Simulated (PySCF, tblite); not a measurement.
**C5H14SeSi: geometry, infrared bands and NMR shifts**

What infrared bands and NMR shifts should C5H14SeSi (`CC[SiH2][Se]C(C)C`) show?

Programs: tblite 0.8.0 and PySCF 2.14.0, with density-fitted response routines of our own. Each step states its level of theory. These are calculated values for one molecule in the gas phase, unless marked as measured. Atoms count from 0, in the outputs and in this text.

### 1 Starting geometry

21 atoms, charge 0, multiplicity 1; geometry from: force field or distance geometry start.

Bonds of the start (Å): C0–C1 1.53, C1–Si2 1.86, Si2–Se3 2.30, Se3–C4 1.96, C4–C5 1.50, C4–C6 1.51, C0–H7 1.11, C0–H8 1.12, C0–H9 1.09, C1–H10 1.13, C1–H11 1.10, Si2–H12 1.47, Si2–H13 1.48, C4–H14 1.13, C5–H15 1.09, C5–H16 1.13, C5–H17 1.12, C6–H18 1.10, C6–H19 1.11, C6–H20 1.11.

### 2 Optimising the geometry with GFN2-xTB

The job: settings as JSON, then the geometry in Å.

```
{"job": {"kind": "relax", "xc": "GFN2-xTB", "basis": "xTB"}, "charge": 0, "multiplicity": 1}
C      3.908600     0.139200     0.019600
C      2.699900    -0.792700    -0.113000
Si     1.209400     0.309000     0.069800
Se    -0.650800    -0.609800    -0.913100
C     -2.172200     0.267000    -0.046400
C     -2.243400    -0.260200     1.351400
C     -3.441300     0.085000    -0.838900
H      3.790300     0.877600    -0.796400
H      3.741900     0.701500     0.976000
H      4.852800    -0.397800     0.001200
H      2.776300    -1.513300     0.753900
H      2.687200    -1.331400    -1.072000
H      0.967500     0.574900     1.498900
H      1.533100     1.540000    -0.683500
H     -1.895900     1.361900    -0.030200
H     -2.777400    -1.208800     1.467700
H     -1.184700    -0.454200     1.683000
H     -2.611700     0.515600     2.066000
H     -3.421700    -0.888900    -1.358000
H     -3.415200     0.858300    -1.637300
H     -4.361700     0.243800    -0.244600
```

On the command line:

```console
$ OMP_NUM_THREADS=1 python probes_run.py task.json out
```

This one command runs all jobs of the session in turn.

What it wrote:

```text
step      E/eV     max force
  0    -619.01414    2.101
  1    -619.21966    0.714
  2    -619.28945    0.497
  3    -619.34178    0.477
  4    -619.37276    0.446
  5    -619.39131    0.366
  6    -619.40712    0.283
  7    -619.42071    0.286
  8    -619.43520    0.390
  9    -619.45151    0.423
 10    -619.46727    0.269
 11    -619.47996    0.292
 12    -619.49084    0.286
 13    -619.50132    0.350
 14    -619.51053    0.243
 15    -619.51770    0.167
 16    -619.52345    0.184
 17    -619.52860    0.218
 18    -619.53290    0.169
 19    -619.53618    0.132
 20    -619.53923    0.118
 21    -619.54296    0.181
 22    -619.54744    0.197
 23    -619.55172    0.136
 24    -619.55510    0.134
 25    -619.55797    0.133
 26    -619.56102    0.165
 27    -619.56453    0.143
 28    -619.56843    0.132
 29    -619.57274    0.152
 30    -619.57745    0.178
 31    -619.58225    0.204
 32    -619.58654    0.170
 33    -619.58979    0.118
 34    -619.59208    0.107
 35    -619.59427    0.166
 36    -619.59679    0.194
 37    -619.59891    0.144
 38    -619.60011    0.134
 39    -619.60161    0.083
 40    -619.60262    0.065
 41    -619.60357    0.083
 42    -619.60477    0.100
 43    -619.60583    0.099
 44    -619.60665    0.056
 45    -619.60729    0.058
 46    -619.60790    0.057
 47    -619.60844    0.062
 48    -619.60887    0.044
 49    -619.60921    0.042
 50    -619.60949    0.039
 51    -619.60973    0.040
 52    -619.60991    0.031
 53    -619.61004    0.023
 54    -619.61014    0.022
 55    -619.61025    0.027
 56    -619.61037    0.032
 57    -619.61050    0.025
 58    -619.61061    0.029
 59    -619.61073    0.026
 60    -619.61086    0.031
 61    -619.61102    0.033
 62    -619.61117    0.028
 63    -619.61130    0.027
 64    -619.61142    0.025
 65    -619.61155    0.029
 66    -619.61169    0.030
 67    -619.61182    0.025
 68    -619.61193    0.025
 69    -619.61204    0.021
 70    -619.61216    0.032
 71    -619.61232    0.031
 72    -619.61247    0.028
 73    -619.61261    0.026
 74    -619.61275    0.027
 75    -619.61291    0.040
 76    -619.61308    0.036
 77    -619.61324    0.026
 78    -619.61336    0.023
 79    -619.61346    0.022
 80    -619.61356    0.024
 81    -619.61366    0.026
 82    -619.61376    0.025
 83    -619.61384    0.021
 84    -619.61393    0.026
 85    -619.61404    0.025
 86    -619.61417    0.028
 87    -619.61430    0.030
 88    -619.61443    0.031
 89    -619.61460    0.031
 90    -619.61488    0.033
 91    -619.61529    0.033
 92    -619.61567    0.034
 93    -619.61589    0.050
 94    -619.61610    0.031
 95    -619.61631    0.027
 96    -619.61654    0.029
 97    -619.61671    0.031
 98    -619.61687    0.028
 99    -619.61700    0.023
100    -619.61715    0.025
101    -619.61728    0.020
102    -619.61737    0.024
103    -619.61746    0.024
104    -619.61760    0.022
105    -619.61779    0.025
106    -619.61797    0.021
107    -619.61807    0.023
108    -619.61812    0.025
109    -619.61816    0.022
110    -619.61826    0.013
111    -619.61833    0.014
112    -619.61840    0.017
113    -619.61846    0.018
114    -619.61853    0.017
115    -619.61860    0.017
116    -619.61869    0.017
117    -619.61877    0.021
118    -619.61888    0.023
119    -619.61901    0.025
120    -619.61916    0.022
121    -619.61932    0.021
122    -619.61942    0.023
123    -619.61951    0.026
124    -619.61960    0.019
125    -619.61970    0.017
126    -619.61976    0.017
127    -619.61984    0.016
128    -619.61990    0.013
129    -619.61995    0.016
130    -619.61999    0.014
131    -619.62002    0.011
132    -619.62005    0.013
133    -619.62009    0.015
134    -619.62014    0.017
135    -619.62019    0.017
136    -619.62025    0.019
137    -619.62031    0.021
138    -619.62039    0.022
139    -619.62048    0.023
140    -619.62060    0.023
141    -619.62076    0.027
142    -619.62099    0.037
143    -619.62133    0.055
144    -619.62176    0.065
145    -619.62222    0.053
146    -619.62262    0.045
147    -619.62289    0.046
148    -619.62281    0.049
149    -619.62326    0.035
150    -619.62342    0.031
151    -619.62373    0.027
152    -619.62390    0.035
153    -619.62414    0.041
154    -619.62435    0.026
155    -619.62443    0.045
156    -619.62474    0.030
157    -619.62488    0.026
158    -619.62512    0.047
159    -619.62532    0.027
160    -619.62550    0.023
161    -619.62592    0.037
162    -619.62607    0.027
163    -619.62627    0.029
164    -619.62652    0.032
165    -619.62658    0.040
166    -619.62675    0.036
167    -619.62684    0.038
168    -619.62703    0.039
169    -619.62718    0.023
170    -619.62733    0.024
171    -619.62750    0.025
172    -619.62756    0.034
173    -619.62768    0.026
174    -619.62777    0.019
175    -619.62792    0.016
176    -619.62800    0.018
177    -619.62810    0.018
178    -619.62818    0.018
179    -619.62826    0.013
180    -619.62831    0.011
181    -619.62835    0.013
182    -619.62838    0.015
183    -619.62840    0.016
184    -619.62844    0.013
185    -619.62846    0.011
186    -619.62848    0.010
```

Relaxation path: (not every step is listed)

| step | energy from step 0 (eV) | largest force (eV/Å) |
| --- | --- | --- |
| 0 | 0.0000 | 2.1006 |
| 1 | -0.2055 | 0.7140 |
| 2 | -0.2753 | 0.4975 |
| 3 | -0.3276 | 0.4768 |
| 4 | -0.3586 | 0.4465 |
| 5 | -0.3772 | 0.3655 |
| 6 | -0.3930 | 0.2826 |
| 7 | -0.4066 | 0.2861 |
| 8 | -0.4211 | 0.3895 |
| 25 | -0.5438 | 0.1326 |
| 42 | -0.5906 | 0.1001 |
| 59 | -0.5966 | 0.0258 |
| 76 | -0.5989 | 0.0359 |
| 93 | -0.6018 | 0.0503 |
| 110 | -0.6041 | 0.0132 |
| 127 | -0.6057 | 0.0162 |
| 144 | -0.6076 | 0.0649 |
| 161 | -0.6118 | 0.0371 |
| 178 | -0.6140 | 0.0185 |
| 181 | -0.6142 | 0.0132 |
| 182 | -0.6142 | 0.0153 |
| 183 | -0.6143 | 0.0157 |
| 184 | -0.6143 | 0.0127 |
| 185 | -0.6143 | 0.0108 |
| 186 | -0.6143 | 0.0100 |

Close pairs (by a distance rule), those that changed most:

| bond | before (Å) | after (Å) | change (Å) |
| --- | --- | --- | --- |
| Se3–C4 | 1.958 | 2.006 | +0.047 |
| C5–H16 | 1.126 | 1.088 | -0.038 |
| C1–H10 | 1.130 | 1.092 | -0.038 |
| C4–H14 | 1.129 | 1.094 | -0.035 |
| C0–H8 | 1.122 | 1.087 | -0.035 |
| C1–Si2 | 1.862 | 1.896 | +0.033 |
| C5–H17 | 1.117 | 1.089 | -0.028 |
| C6–H19 | 1.112 | 1.089 | -0.023 |

The final coordinates are the input of the step that follows.

### 3 Infrared spectrum with GFN2-xTB

The job: settings as JSON, then the geometry in Å.

```
{"job": {"kind": "ir", "xc": "GFN2-xTB", "basis": "xTB"}, "charge": 0, "multiplicity": 1}
C      3.965571     0.109538     0.072114
C      2.716604    -0.567264    -0.470958
Si     1.134542     0.091645     0.339341
Se    -0.609237    -1.012847    -0.623792
C     -2.085714     0.230311    -0.078956
C     -2.340758     0.134359     1.412454
C     -3.322085    -0.108114    -0.891804
H      3.933469     1.179923    -0.116794
H      4.048210    -0.041049     1.145796
H      4.861312    -0.292554    -0.397887
H      2.784200    -1.644676    -0.306456
H      2.665898    -0.423049    -1.551842
H      1.149226    -0.151149     1.786799
H      0.937131     1.525413     0.101821
H     -1.722154     1.228939    -0.339526
H     -2.635795    -0.878424     1.680021
H     -1.451280     0.400196     1.980275
H     -3.145510     0.813567     1.691827
H     -3.656727    -1.119799    -0.668108
H     -3.109654    -0.044357    -1.957502
H     -4.126169     0.586331    -0.652594
```

What it wrote:

```text
mode    cm-1     km/mol
  1      26.6      0.09
  2      35.2      0.27
  3      53.7      0.86
  4      70.7      0.49
  5     134.6      1.00
  6     211.4      0.04
  7     222.2      0.42
  8     226.8      1.03
  9     239.7      1.61
 10     271.3      0.74
 11     281.0      0.42
 12     399.5      8.49
 13     410.2     26.23
 14     440.2     38.34
 15     518.1      0.37
 16     557.1      1.86
 17     684.3    444.42
 18     721.2    132.40
 19     735.4     54.22
 20     781.7    245.10
 21     923.3      1.28
 22     940.2      1.76
 23     973.5      0.37
 24     978.6      9.97
 25    1019.9     16.10
 26    1044.6      4.84
 27    1083.0     20.71
 28    1140.7      2.55
 29    1154.4     46.65
 30    1218.7     55.16
 31    1232.7      2.19
 32    1284.6      4.92
 33    1298.0      3.22
 34    1402.6     12.31
 35    1413.5      6.62
 36    1421.5      0.70
 37    1472.1      1.51
 38    1480.7      2.40
 39    1483.6      0.74
 40    1490.2      6.29
 41    1495.6      2.78
 42    1511.3      0.88
 43    1512.8      4.68
 44    2208.9    337.81
 45    2225.7    173.30
 46    2917.7     30.49
 47    2963.9     28.10
 48    2978.6     36.87
 49    3006.4     11.44
 50    3012.8     76.20
 51    3019.1     42.60
 52    3020.8     11.49
 53    3026.9      9.72
 54    3028.2     35.22
 55    3030.6     16.76
 56    3032.6     48.42
 57    3039.6     24.66
```

Which atoms move in the most intense modes:

| cm⁻¹ | km/mol | atoms |
| --- | --- | --- |
| 684 | 444.4 | H12 48 %, H13 38 % |
| 721 | 132.4 | C1 37 %, Si2 34 % |
| 735 | 54.2 | H11 28 %, H10 26 %, C1 18 % |
| 782 | 245.1 | H12 46 %, H13 46 % |
| 1219 | 55.2 | H14 54 %, C4 14 % |
| 2209 | 337.8 | H12 74 %, H13 22 % |
| 2226 | 173.3 | H13 74 %, H12 23 % |
| 3013 | 76.2 | H20 76 %, H17 15 % |

### 4 Shielding tensors: PBE0/pcSseg-1

The job, as its differences from that of step 3:

```diff
@@ -1,2 +1,2 @@
-{"job": {"kind": "ir", "xc": "GFN2-xTB", "basis": "xTB"}, "charge": 0, "multiplicity": 1}
+{"job": {"kind": "nmr", "xc": "PBE0", "basis": "pcSseg-1"}, "charge": 0, "multiplicity": 1}
 C      3.965571     0.109538     0.072114
```

Level: GIAO PBE0/pcSseg-1 NMR shielding, non-relativistic, gas phase.

What it wrote:

```text
coarse grid: 74256 points
cycle   1  E = -2889.0322235108  dE = -6.676e-01  |g| = 7.677e-01  |ddm| = 3.995e+00
cycle   2  E = -2889.0287348663  dE =  3.489e-03  |g| = 5.709e-01  |ddm| = 8.018e-01
cycle   3  E = -2889.0868773298  dE = -5.814e-02  |g| = 1.397e-01  |ddm| = 5.102e-01
cycle   4  E = -2889.0918044052  dE = -4.927e-03  |g| = 2.840e-02  |ddm| = 1.493e-01
cycle   5  E = -2889.0919809476  dE = -1.765e-04  |g| = 1.065e-02  |ddm| = 3.616e-02
cycle   6  E = -2889.0920073236  dE = -2.638e-05  |g| = 1.684e-03  |ddm| = 1.000e-02
cycle   7  E = -2889.0920078481  dE = -5.245e-07  |g| = 7.519e-04  |ddm| = 2.084e-03
final grid: 156248 points
cycle   8  E = -2889.0919561912  dE =  9.184e-08  |g| = 1.024e-03  |ddm| = 2.041e-03
cycle   9  E = -2889.0919558687  dE =  3.225e-07  |g| = 1.486e-03  |ddm| = 2.323e-03
cycle  10  E = -2889.0919564707  dE = -6.020e-07  |g| = 1.270e-04  |ddm| = 1.433e-03
cycle  11  E = -2889.0919564743  dE = -3.589e-09  |g| = 8.606e-06  |ddm| = 1.029e-04
cycle  12  E = -2889.0919564743  dE = -1.910e-11  |g| = 3.053e-06  |ddm| = 1.231e-05
converged SCF energy = -2889.0919564743

GIAO shielding tensors (ppm)
atom      isotropic    diamagn.    paramagn.     s11        s22        s33       span
  0 C      175.669     243.717     -68.049    168.458    169.295    189.253     20.795
  1 C      178.960     255.164     -76.204    170.436    174.953    191.490     21.054
  2 Si     369.853     882.801    -512.948    335.472    347.799    426.288     90.817
  3 Se    1857.736    3005.082   -1147.346   1356.285   1640.190   2576.734   1220.449
  4 C      141.480     247.980    -106.500    118.918    138.314    167.209     48.291
  5 C      156.553     248.852     -92.299    137.531    149.161    182.967     45.436
  6 C      159.040     246.623     -87.584    138.283    151.802    187.034     48.751
  7 H       30.675      28.241       2.434     25.831     29.213     36.980     11.149
  8 H       30.670      27.869       2.801     25.805     29.180     37.026     11.220
  9 H       30.179      25.382       4.796     24.781     27.441     38.314     13.534
 10 H       30.703      32.643      -1.941     24.830     31.255     36.023     11.193
 11 H       30.620      33.173      -2.554     24.750     31.099     36.011     11.261
 12 H       26.783      31.740      -4.957     22.081     26.452     31.817      9.736
 13 H       26.924      32.217      -5.293     22.857     26.300     31.615      8.758
 14 H       28.554      34.111      -5.556     23.908     27.676     34.080     10.172
 15 H       30.309      31.494      -1.185     27.010     28.605     35.311      8.301
 16 H       29.987      31.963      -1.977     24.012     30.505     35.443     11.431
 17 H       30.356      29.912       0.444     25.653     27.033     38.381     12.727
 18 H       30.410      30.156       0.253     26.553     28.820     35.856      9.303
 19 H       30.004      30.070      -0.065     24.627     28.679     36.706     12.079
 20 H       30.341      28.260       2.080     25.640     27.066     38.317     12.677
```

Run time: 85 s. Hardware: 1 thread of Arm Neoverse N1, shared host; peak memory 0.94 GiB.

The references, computed at this level on geometries of the same kind, shield at (ppm): ¹H TMS 31.72, ¹³C TMS 186.9, ²⁹Si TMS 349.2, ⁷⁷Se Me2Se 1758. Their shielding less the atom's gives the shift. The references are single molecules in the gas phase. Atoms listed in one row are averaged.

| atoms | environment | σ (ppm) | δ (ppm) |
| --- | --- | --- | --- |
| C4 | sp3 CH bonded to Se | 141.5 | 45.4 |
| C5, C6 | methyl carbon | 157.8 | 29.1 |
| C0 | methyl carbon | 175.7 | 11.3 |
| C1 | sp3 CH2 bonded to Si | 179.0 | 8.0 |
| H12, H13 | hydrogen on a silicon bonded to C, Se | 26.85 | 4.86 |
| H14 | hydrogen on an sp3 CH bonded to Se | 28.55 | 3.16 |
| H15, H16, H17, H18, H19, H20 | hydrogen on a methyl carbon | 30.23 | 1.48 |
| H7, H8, H9 | hydrogen on a methyl carbon | 30.51 | 1.21 |
| H10, H11 | hydrogen on an sp3 CH2 bonded to Si | 30.66 | 1.06 |
| Si2 | silicon bonded to C, Se, 2 H | 369.9 | -20.7 |
| Se3 | selenium bonded to C, Si | 1858 | -99 |

The run also stored atomic charges by several schemes (e):

| atoms | Mulliken | IAO | Hirshfeld | ESP fit |
| --- | --- | --- | --- | --- |
| C0 | -0.29 | -0.41 | -0.12 | -0.44 |
| C1 | -0.57 | -0.53 | -0.15 | 0.18 |
| Si2 | 0.65 | 0.63 | 0.29 | 0.08 |
| Se3 | -0.34 | -0.16 | -0.07 | -0.34 |
| C4 | -0.44 | -0.17 | -0.02 | 0.35 |
| C5, C6 | -0.19 | -0.42 | -0.12 | -0.46 |

Mayer bond orders: C0–C1 1.05, C1–Si2 0.93, Si2–Se3 0.95, Se3–C4 1.00, C4–C5 0.99, C4–C6 1.02.

### 5 Results

| quantity | value |
| --- | --- |
| strongest single infrared mode (GFN2-xTB) | 684 cm⁻¹, 444 km/mol |
| zero-point energy (GFN2-xTB) | 109.4 kcal/mol |
| ¹³C shifts against TMS (PBE0/pcSseg-1, means over atoms taken as alike) | 45.4, 29.1, 11.3, 8.0 ppm |
| ¹H shifts against TMS (PBE0/pcSseg-1, means over atoms taken as alike) | 4.86, 3.16, 1.48, 1.21, 1.06 ppm |
| ²⁹Si shifts against TMS (PBE0/pcSseg-1) | -20.7 ppm |
| ⁷⁷Se shifts against Me2Se (PBE0/pcSseg-1) | -99 ppm |

Relaxing lowered the energy by 0.614 eV in 186 steps; the close pair that moved most is Se3–C4, from 1.958 to 2.006 Å. All 57 modes are real, so the xTB geometry is a minimum. The strongest single mode, at 684 cm⁻¹, moves mainly H12 and H13. Unscaled tight-binding wavenumbers are off by several per cent, some by more. Its intensities can rank the bands wrongly. At PBE0/pcSseg-1: The widest tensor belongs to Se3: span 1220 ppm, with a paramagnetic part of -1147 ppm. Spin-orbit coupling is left out, which matters for shieldings and couplings at and beside the heavy atoms.
